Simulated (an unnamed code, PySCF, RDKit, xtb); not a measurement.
# Solving C3H7F2Ga, step by step, part 2 of 2

Given the formula C3H7F2Ga and nothing else, which arrangement of the atoms is the most stable in the gas at 298.15 K, and what are its properties?

xtb, the unnamed code and PySCF; isolated molecules. Earlier steps stand in the parts before.

### 11 c008b at CCSD(T)/def2-SVP

input.yaml reads:

```yaml
crystal:
  periodic: [false, false, false]
  atoms:
    - {symbol: C, position_ang: [0.090442, 0.210787, -1.614679]}
    - {symbol: C, position_ang: [0.670641, -0.535375, -0.418075]}
    - {symbol: C, position_ang: [0.329617, 0.115999, 0.917889]}
    - {symbol: F, position_ang: [-0.239839, -3.357025, -1.908283]}
    - {symbol: F, position_ang: [0.052839, -3.471223, 1.000502]}
    - {symbol: Ga, position_ang: [0.161163, -2.439614, -0.441256]}
    - {symbol: H, position_ang: [-1.004727, 0.264874, -1.568299]}
    - {symbol: H, position_ang: [0.357981, -0.257580, -2.568765]}
    - {symbol: H, position_ang: [0.466272, 1.243782, -1.631529]}
    - {symbol: H, position_ang: [1.767122, -0.567724, -0.522704]}
    - {symbol: H, position_ang: [0.709098, 1.147548, 0.940589]}
    - {symbol: H, position_ang: [0.767728, -0.419792, 1.767727]}
    - {symbol: H, position_ang: [-0.754505, 0.165717, 1.081267]}
basis:
  gaussian:
    orbitals: def2-SVP
correlation:
  method: ccsd_t
  frozen_orbitals: {F: 1, C: 1, H: 0, Ga: 9}
```

Started as:

```sh
dft run input.yaml --threads 2 --pin off --max-ram 4350MiB --events-out events.jsonl --progress --plain --runs-dir runs
```

The log of the run, cut to the lines that bear on the results:

```text
Warning: RAYON_NUM_THREADS=2 ignored (pool sized by the plan → 2); use --threads N
Functional definition: HF
  name "HF"
[...]
1376 factors; integrals over basis functions are off by at most 1.6e-3 eV
[...]
mean field -60937.22896939 eV, -2239.4018598877 hartree, gradient 6.3e-7 eV, S^2 0.000000; 0 other end points of the search recorded, 0 dependent functions left out
14 core orbitals not correlated: weight in the atoms' cores, before any rotation towards them, 1.000 or more for the frozen orbitals, at most 0.000 for the correlated occupied ones
reference -60937.22896939 eV, -2239.4018598877 hartree; 23, 23 occupied and 100, 100 virtual orbitals, 1376 factors
second order -27.72312739 eV of doubles, -0.00000000 eV of singles
cycle   1  -27.72438972 eV  change   -1.3e-3 eV  update   1.3e-1
[...]
cycle   9  -28.61115133 eV  change    5.1e-6 eV  update   2.4e-5
perturbative correction -0.73746090 eV, -0.0271011883 hartree
Total energy: -60966.57758162 eV, -2240.4804014941 hartree
```

It took 76 s on 2 threads of Intel Xeon at 2.50GHz (Skylake/Cascade Lake), shared host; peak memory 1.1 GiB.

### 12 The ranking

Energies in kcal/mol from c494a; G adds the thermal terms to the CCSD(T)/def2-SVP + MP2/def2-TZVPP - MP2/def2-SVP energy. The columns left of the relaxed level are at the tight-binding geometries.

| label | SMILES | spin | GFN2-xTB | HF/STO-3G | r2SCAN-D4/def2-SVP | PBE0-D3(BJ)/pcseg-1 | HF/def2-SVP | MP2/def2-SVP | CCSD(T)/def2-SVP + MP2/def2-TZVPP - MP2/def2-SVP | G | share at equilibrium | T1 |
| --- | --- | --- | --- | --- | --- | --- | --- | --- | --- | --- | --- | --- |
| c494a | CC[CH2][Ga]([F])[F] | singlet | 0.0 | 0.0 | 0.0 | 0.0 | 0.0 | 0.0 | 0.0 | 0.0 | 98.9 % | 0.013 |
| c008b | C[CH](C)[Ga]([F])[F] | singlet | 1.7 | 7.2 | 3.7 | 2.0 | 2.8 | 2.3 | 2.4 | 2.7 | 1.1 % | 0.013 |
| c793a | [CH3][Ga]([F])[CH2]CF | singlet | 45.2 | 4.5 | 30.2 | 27.2 | 28.5 | 32.5 | 28.5 | 26.8 | < 0.1 % | 0.012 |

Lowest found: c494a, `CC[CH2][Ga]([F])[F]`, a singlet of point group C1. Bond lengths: C1–C2 1.524 Å, C2–C3 1.518 Å, C1–Ga6 1.957 Å, F4–Ga6 1.774 Å, F5–Ga6 1.777 Å, C1–H7 1.099 Å, C1–H8 1.099 Å, C2–H9 1.098 Å, C2–H10 1.100 Å, C3–H11 1.098 Å, C3–H12 1.096 Å, C3–H13 1.100 Å. Some angles: C1–C2–C3 113.4°, C2–C1–Ga6 113.8°, C1–Ga6–F4 125.6°, C1–Ga6–F5 123.8°, F4–Ga6–F5 110.6°, C1–C2–H9 109.8°, C1–C2–H10 108.3°, C3–C2–H9 109.5°, C3–C2–H10 109.6°, C2–C1–H7 112.0°.

```xyz
13

C     0.7184    0.3198   -0.3485
C     0.3367    1.0273    0.9466
C    -0.4322    0.1432    1.9124
F    -0.7314   -1.5361   -2.6873
F    -2.4958    0.1091   -1.0430
Ga   -0.8137   -0.3737   -1.3499
H     1.2650    0.9834   -1.0335
H     1.3818   -0.5368   -0.1621
H    -0.2549    1.9250    0.7209
H     1.2577    1.3867    1.4290
H     0.1315   -0.7674    2.1556
H    -0.6394    0.6640    2.8544
H    -1.4028   -0.1571    1.4912
```

### 13 Density, orbitals and dipole (PBE0/def2-SVPD)

input.yaml reads:

```yaml
crystal:
  periodic: [false, false, false]
  atoms:
    - symbol: C
      position_ang: [0.718405, 0.319821, -0.348499]
    - symbol: C
      position_ang: [0.336652, 1.027298, 0.946647]
    - symbol: C
      position_ang: [-0.432182, 0.143232, 1.912375]
    - symbol: F
      position_ang: [-0.731434, -1.536069, -2.687321]
    - symbol: F
      position_ang: [-2.495767, 0.109148, -1.043006]
    - symbol: Ga
      position_ang: [-0.813746, -0.373690, -1.349922]
    - symbol: H
      position_ang: [1.264958, 0.983351, -1.033493]
    - symbol: H
      position_ang: [1.381761, -0.536821, -0.162073]
    - symbol: H
      position_ang: [-0.254852, 1.924983, 0.720882]
    - symbol: H
      position_ang: [1.257692, 1.386689, 1.429025]
    - symbol: H
      position_ang: [0.131493, -0.767415, 2.155564]
    - symbol: H
      position_ang: [-0.639396, 0.663953, 2.854433]
    - symbol: H
      position_ang: [-1.402797, -0.157063, 1.491240]
basis:
  gaussian:
    orbitals: def2-SVPD
hamiltonian:
  xc: {name: PBE0}
output:
  forces: true
  orbitals: {seedname: orbitals}
```

Started as:

```sh
dft run input.yaml --threads 2 --pin off --max-ram 4350MiB --events-out events.jsonl --progress --plain --runs-dir runs
```

The log of the run, cut to the lines that bear on the results:

```text
Warning: RAYON_NUM_THREADS=2 ignored (pool sized by the plan → 2); use --threads N
[... 2 set-up lines as earlier in the session ...]
[...]
1775 factors; their error is unknown
[...]
mean field -61011.11302056 eV, -2242.1170486877 hartree, gradient 4.9e-5 eV, S^2 0.000000; 0 other end points of the search recorded, 0 dependent functions left out
[...]
reference -61011.11306310 eV, -2242.1170502510 hartree; 37, 37 occupied and 163, 163 virtual orbitals, 1775 factors
[...]
Atom 8 at    -0.254852     1.924983     0.720882 Å, force    -0.043697     0.060964    -0.009589 eV/Å
Atom 9 at     1.257692     1.386689     1.429025 Å, force     0.065146     0.024959     0.038958 eV/Å
Atom 10 at     0.131493    -0.767415     2.155564 Å, force     0.044012    -0.069782     0.009185 eV/Å
Atom 11 at    -0.639396     0.663953     2.854433 Å, force    -0.014702     0.044377     0.066574 eV/Å
Atom 12 at    -1.402797    -0.157063     1.491240 Å, force    -0.065330    -0.026719    -0.033346 eV/Å
Dipole moment:     0.638777     0.322181     0.500962 e Å
```

It took 28 s on 2 threads of Intel Xeon at 2.50GHz (Skylake/Cascade Lake), shared host; peak memory 0.7 GiB.

### 14 Frequencies after a tight-binding relaxation (GFN2-xTB)

start.xyz reads:

```xyz
13
c494a
C      0.718405     0.319821    -0.348499
C      0.336652     1.027298     0.946647
C     -0.432182     0.143232     1.912375
F     -0.731434    -1.536069    -2.687321
F     -2.495767     0.109148    -1.043006
Ga    -0.813746    -0.373690    -1.349922
H      1.264958     0.983351    -1.033493
H      1.381761    -0.536821    -0.162073
H     -0.254852     1.924983     0.720882
H      1.257692     1.386689     1.429025
H      0.131493    -0.767415     2.155564
H     -0.639396     0.663953     2.854433
H     -1.402797    -0.157063     1.491240
```

Started as:

```sh
xtb start.xyz --gfn 2 --ohess tight
```

The log of the run, cut to the lines that bear on the results:

```text
[...]
         ::                     SUMMARY                     ::
         :::::::::::::::::::::::::::::::::::::::::::::::::::::
         :: total energy             -20.782145031572 Eh    ::
         :: gradient norm              0.000372268891 Eh/a0 ::
         :: HOMO-LUMO gap              4.009101823910 eV    ::
         ::.................................................::
         :: SCC energy               -20.937185371787 Eh    ::
         :: -> isotropic ES            0.053422460931 Eh    ::
         :: -> anisotropic ES         -0.000000370645 Eh    ::
         :: -> anisotropic XC          0.005424292697 Eh    ::
         :: -> dispersion             -0.006821145559 Eh    ::
         :: repulsion energy           0.155040340215 Eh    ::
         :: add. restraining           0.000000000000 Eh    ::
         :: total charge               0.000000000000 e     ::
         :::::::::::::::::::::::::::::::::::::::::::::::::::::
[...]
          | TOTAL ENERGY              -20.782145031573 Eh   |
          | TOTAL ENTHALPY            -20.678284808588 Eh   |
          | TOTAL FREE ENERGY         -20.723530801016 Eh   |
          | GRADIENT NORM               0.000372387950 Eh/α |
[...]
```

### 15 Electronic excitations (TD-B3LYP/def2-SVPD)

An in-house driver calls PySCF's response routines at TD-B3LYP/def2-SVPD; it has no typed input.

The log of the run:

```text
coarse grid: 50864 points
cycle   1  E = -2242.5709261982  dE = -2.770e-01  |g| = 1.038e+00  |ddm| = 4.652e+00
cycle   2  E = -2242.0489682338  dE =  5.220e-01  |g| = 2.082e+00  |ddm| = 2.769e+00
cycle   3  E = -2242.7484070220  dE = -6.994e-01  |g| = 2.203e-01  |ddm| = 1.766e+00
cycle   4  E = -2242.7576517211  dE = -9.245e-03  |g| = 6.675e-02  |ddm| = 3.059e-01
cycle   5  E = -2242.7585135356  dE = -8.618e-04  |g| = 1.351e-02  |ddm| = 7.864e-02
cycle   6  E = -2242.7585550207  dE = -4.149e-05  |g| = 3.539e-03  |ddm| = 1.993e-02
cycle   7  E = -2242.7585580726  dE = -3.052e-06  |g| = 5.961e-04  |ddm| = 5.173e-03
final grid: 107728 points
cycle   8  E = -2242.7585268480  dE = -1.275e-07  |g| = 7.353e-04  |ddm| = 8.027e-03
cycle   9  E = -2242.7585267167  dE =  1.314e-07  |g| = 1.137e-03  |ddm| = 1.951e-03
cycle  10  E = -2242.7585269571  dE = -2.405e-07  |g| = 1.605e-04  |ddm| = 9.589e-04
cycle  11  E = -2242.7585269620  dE = -4.832e-09  |g| = 2.856e-05  |ddm| = 1.952e-04
cycle  12  E = -2242.7585269622  dE = -1.928e-10  |g| = 5.311e-06  |ddm| = 3.966e-05
converged SCF energy = -2242.7585269622

Static polarisability (au): isotropic 63.125, principal 54.052 61.308 74.015

Singlet excitations
state   eV       nm        f      main configurations
  1   6.6549    186.3   0.03976   H->L+1 0.83, H->L 0.15
  2   6.7875    182.7   0.20270   H->L 0.81, H->L+1 0.15
  3   7.6337    162.4   0.01165   H-1->L 0.91
  4   7.7360    160.3   0.01360   H-3->L 0.83
  5   7.8222    158.5   0.01722   H-2->L 0.62, H-5->L 0.19, H-4->L 0.10
  6   7.8613    157.7   0.00368   H-1->L+1 0.80, H-3->L+1 0.16
  7   7.8814    157.3   0.00492   H-4->L 0.34, H-2->L 0.24, H-3->L+1 0.21
  8   7.9038    156.9   0.00468   H-3->L+1 0.52, H-1->L+1 0.13, H-4->L 0.12

Triplet excitations (Tamm-Dancoff, eV): 5.7852 6.1599 7.3775
```

The roots found:

```csv
excited state,energy (eV),strength
1,6.655,0.0398
2,6.787,0.2027
3,7.634,0.0117
4,7.736,0.0136
5,7.822,0.0172
6,7.861,0.0037
7,7.881,0.0049
8,7.904,0.0047
```

### 16 NMR shieldings (GIAO PBE0/pcSseg-1)

An in-house driver calls PySCF's response routines at GIAO PBE0/pcSseg-1; it has no typed input.

The log of the run:

```text
coarse grid: 50864 points
cycle   1  E = -2242.1389527803  dE = -2.878e-01  |g| = 1.316e+00  |ddm| = 3.259e+00
cycle   2  E = -2241.7064268013  dE =  4.325e-01  |g| = 2.162e+00  |ddm| = 1.877e+00
cycle   3  E = -2242.3399120404  dE = -6.335e-01  |g| = 2.569e-01  |ddm| = 1.299e+00
cycle   4  E = -2242.3496201679  dE = -9.708e-03  |g| = 8.835e-02  |ddm| = 1.994e-01
cycle   5  E = -2242.3508104045  dE = -1.190e-03  |g| = 1.228e-02  |ddm| = 6.206e-02
cycle   6  E = -2242.3508428151  dE = -3.241e-05  |g| = 4.273e-03  |ddm| = 1.295e-02
cycle   7  E = -2242.3508471226  dE = -4.307e-06  |g| = 5.115e-04  |ddm| = 3.373e-03
final grid: 107728 points
cycle   8  E = -2242.3508414757  dE = -1.107e-07  |g| = 5.626e-04  |ddm| = 1.471e-03
cycle   9  E = -2242.3508414548  dE =  2.093e-08  |g| = 6.838e-04  |ddm| = 8.295e-04
cycle  10  E = -2242.3508415297  dE = -7.496e-08  |g| = 8.093e-05  |ddm| = 4.245e-04
cycle  11  E = -2242.3508415309  dE = -1.123e-09  |g| = 2.307e-05  |ddm| = 6.379e-05
cycle  12  E = -2242.3508415309  dE = -7.731e-11  |g| = 3.416e-06  |ddm| = 1.440e-05
converged SCF energy = -2242.3508415309

GIAO shielding tensors (ppm)
atom      isotropic    diamagn.    paramagn.     s11        s22        s33       span
  0 C      165.417     254.500     -89.082    143.250    161.959    191.043     47.793
  1 C      165.024     245.800     -80.776    158.372    164.939    171.761     13.388
  2 C      164.778     248.956     -84.178    147.858    159.907    186.568     38.710
  3 F      304.519     476.631    -172.113    159.379    333.351    420.825    261.446
  4 F      310.007     477.604    -167.597    162.532    347.284    420.203    257.671
  5 Ga    1536.510    2639.977   -1103.467   1308.959   1450.600   1849.972    541.014
  6 H       29.819      30.324      -0.506     24.098     28.256     37.103     13.005
  7 H       30.172      31.604      -1.432     25.170     28.822     36.522     11.351
  8 H       29.849      30.277      -0.429     25.550     28.208     35.788     10.238
  9 H       29.694      29.354       0.340     23.905     28.161     37.017     13.113
 10 H       30.525      30.229       0.296     26.910     28.298     36.367      9.457
 11 H       29.984      28.038       1.946     25.412     26.696     37.843     12.431
 12 H       30.249      30.324      -0.075     25.155     31.034     34.558      9.403
```

Isotropic shieldings, averaged over atoms that the bond graph makes equivalent (absolute, not shifts):

| atoms | shielding (ppm) |
| --- | --- |
| C1 | 165.4 |
| C2 | 165.0 |
| C3 | 164.8 |
| F4, F5 | 307.3 |
| Ga6 | 1536.5 |
| H7, H8 | 30.00 |
| H9, H10 | 29.77 |
| H11, H12, H13 | 30.25 |

### 17 The cation at the same geometry (PBE0/def2-SVPD)

input.yaml reads:

```yaml
crystal:
  periodic: [false, false, false]
  atoms:
    - {symbol: C, position_ang: [0.718405, 0.319821, -0.348499]}
    - {symbol: C, position_ang: [0.336652, 1.027298, 0.946647]}
    - {symbol: C, position_ang: [-0.432182, 0.143232, 1.912375]}
    - {symbol: F, position_ang: [-0.731434, -1.536069, -2.687321]}
    - {symbol: F, position_ang: [-2.495767, 0.109148, -1.043006]}
    - {symbol: Ga, position_ang: [-0.813746, -0.373690, -1.349922]}
    - {symbol: H, position_ang: [1.264958, 0.983351, -1.033493]}
    - {symbol: H, position_ang: [1.381761, -0.536821, -0.162073]}
    - {symbol: H, position_ang: [-0.254852, 1.924983, 0.720882]}
    - {symbol: H, position_ang: [1.257692, 1.386689, 1.429025]}
    - {symbol: H, position_ang: [0.131493, -0.767415, 2.155564]}
    - {symbol: H, position_ang: [-0.639396, 0.663953, 2.854433]}
    - {symbol: H, position_ang: [-1.402797, -0.157063, 1.491240]}
basis:
  gaussian:
    orbitals: def2-SVPD
magnetization:
  spin_polarized: true
  initial_magnetization: 1
hamiltonian:
  xc: pbe0
total_charge: 1
```

Started as:

```sh
dft run input.yaml --threads 2 --pin off --max-ram 4350MiB --events-out events.jsonl --progress --plain --runs-dir runs
```

The log of the run, cut to the lines that bear on the results:

```text
Warning: RAYON_NUM_THREADS=2 ignored (pool sized by the plan → 2); use --threads N
[... 2 set-up lines as earlier in the session ...]
[...]
1775 factors; their error is unknown
[...]
mean field -61000.09997789 eV, -2241.7123268345 hartree, gradient 4.1e-5 eV, S^2 0.755395; 4 other end points of the search recorded, 0 dependent functions left out
reference -61000.10002217 eV, -2241.7123284620 hartree; 37, 36 occupied and 163, 164 virtual orbitals, 1775 factors
Total energy: -61000.10002217 eV, -2241.7123284620 hartree
```

Wall time 55 s (2 threads of Intel Xeon at 2.50GHz (Skylake/Cascade Lake), shared host); peak memory 0.91 GiB.

Difference from the parent: 11.01 eV.

### 18 The anion at the same geometry (PBE0/def2-SVPD)

input.yaml, as its differences from that of step 17:

```diff
@@ -22,4 +22,6 @@
   initial_magnetization: 1
+total_charge: -1
 hamiltonian:
-  xc: pbe0
-total_charge: 1
+  xc: {name: PBE0}
+scf:
+  lower_state_search: "off"
```

Started as:

```sh
dft run input.yaml --threads 2 --pin off --max-ram 4350MiB --events-out events.jsonl --progress --plain --runs-dir runs
```

The log of the run, cut to the lines that bear on the results:

```text
Warning: RAYON_NUM_THREADS=2 ignored (pool sized by the plan → 2); use --threads N
[... 2 set-up lines as earlier in the session ...]
[...]
1775 factors; their error is unknown
[...]
mean field -61010.76372111 eV, -2242.1042121698 hartree, gradient 4.9e-6 eV, S^2 0.751024; 0 other end points of the search recorded, 0 dependent functions left out
reference -61010.76376920 eV, -2242.1042139372 hartree; 38, 37 occupied and 162, 163 virtual orbitals, 1775 factors
Total energy: -61010.76376920 eV, -2242.1042139372 hartree
Checks for a lower state left out: stability, starts, cluster_reference, orbital_swaps, neighbouring_geometries, increment
```

It took 28 s on 2 threads of Intel Xeon at 2.50GHz (Skylake/Cascade Lake), shared host; peak memory 0.8 GiB.

Parent less the species with the added electron: -0.35 eV. The extra electron isn't bound at this geometry, so the number measures the basis, not the molecule.

### 19 The triplet at the same geometry (PBE0/def2-SVPD)

input.yaml, as its differences from that of step 18:

```diff
@@ -17,11 +17,4 @@
 basis:
-  gaussian:
-    orbitals: def2-SVPD
-magnetization:
-  spin_polarized: true
-  initial_magnetization: 1
-total_charge: -1
-hamiltonian:
-  xc: {name: PBE0}
-scf:
-  lower_state_search: "off"
+  gaussian: {orbitals: def2-SVPD}
+magnetization: {spin_polarized: true, initial_magnetization: 2}
+hamiltonian: {xc: {name: PBE0}}
```

Started as:

```sh
dft run input.yaml --threads 2 --pin off --max-ram 4350MiB --events-out events.jsonl --progress --plain --runs-dir runs
```

The log of the run, cut to the lines that bear on the results:

```text
Warning: RAYON_NUM_THREADS=2 ignored (pool sized by the plan → 2); use --threads N
[... 2 set-up lines as earlier in the session ...]
[...]
1775 factors; their error is unknown
[...]
mean field -61005.07384423 eV, -2241.8951130512 hartree, gradient 9.8e-6 eV, S^2 2.006111; 4 other end points of the search recorded, 0 dependent functions left out
reference -61005.07389693 eV, -2241.8951149878 hartree; 38, 36 occupied and 162, 164 virtual orbitals, 1775 factors
Total energy: -61005.07389693 eV, -2241.8951149878 hartree
```

Run time: 70 s. Hardware: 2 threads of Intel Xeon at 2.50GHz (Skylake/Cascade Lake), shared host; peak memory 0.91 GiB.

It lies 6.04 eV above the singlet.

### 20 Summary of results

What follows sums up all 2 parts.

```
                                                      quantity                                                                    value
                                        lowest structure found                                         CC[CH2][Ga]([F])[F], singlet, C1
                                                 next finalist                  C[CH](C)[Ga]([F])[F], singlet, 2.7 kcal/mol higher in G
                     share at equilibrium, among the finalists                                                                   98.9 %
                                                        funnel  58 starts, 31 minima at GFN2-xTB, 8 screening runs, 3 relaxed, 3 ranked
harmonic wavenumbers, lowest and highest (PBE0-D3(BJ)/pcseg-1)                                                         22 and 3154 cm⁻¹
                           rotational constants, same geometry                                            0.1408, 0.04931, 0.04103 cm⁻¹
                                dipole moment (PBE0/def2-SVPD)                                                                   4.20 D
                                  HOMO energy (PBE0/def2-SVPD)                                                                 -8.97 eV
                                  LUMO energy (PBE0/def2-SVPD)                                                                 -1.04 eV
                                HOMO–LUMO gap (PBE0/def2-SVPD)                                                                  7.93 eV
                        lowest excitation (TD-B3LYP/def2-SVPD)                                                      6.65 eV (f = 0.040)
                  strongest of the states computed, same level                                                      6.79 eV (f = 0.203)
           lowest triplet excitation, same level, Tamm-Dancoff                                                                  5.79 eV
                                    vertical ionisation energy                                                                 11.01 eV
                                    vertical electron affinity                       -0.35 eV (unbound: the value depends on the basis)
                                 vertical triplet less singlet                                                                 +6.04 eV
```

What this shows: `CC[CH2][Ga]([F])[F]` comes out lowest. The margin, 2.7 kcal/mol, is modest. GFN2-xTB, HF/STO-3G, r2SCAN-D4/def2-SVP, PBE0-D3(BJ)/pcseg-1, HF/def2-SVP and MP2/def2-SVP already put its bonding pattern lowest among the structures in one piece. Lowest found is not proven lowest: the search is finite, and each finalist counts with one conformer. Patterns outside the rules of the enumeration were met only by chance. The lowest isomer need not be the one that is made and kept in a bottle, which depends on barriers.
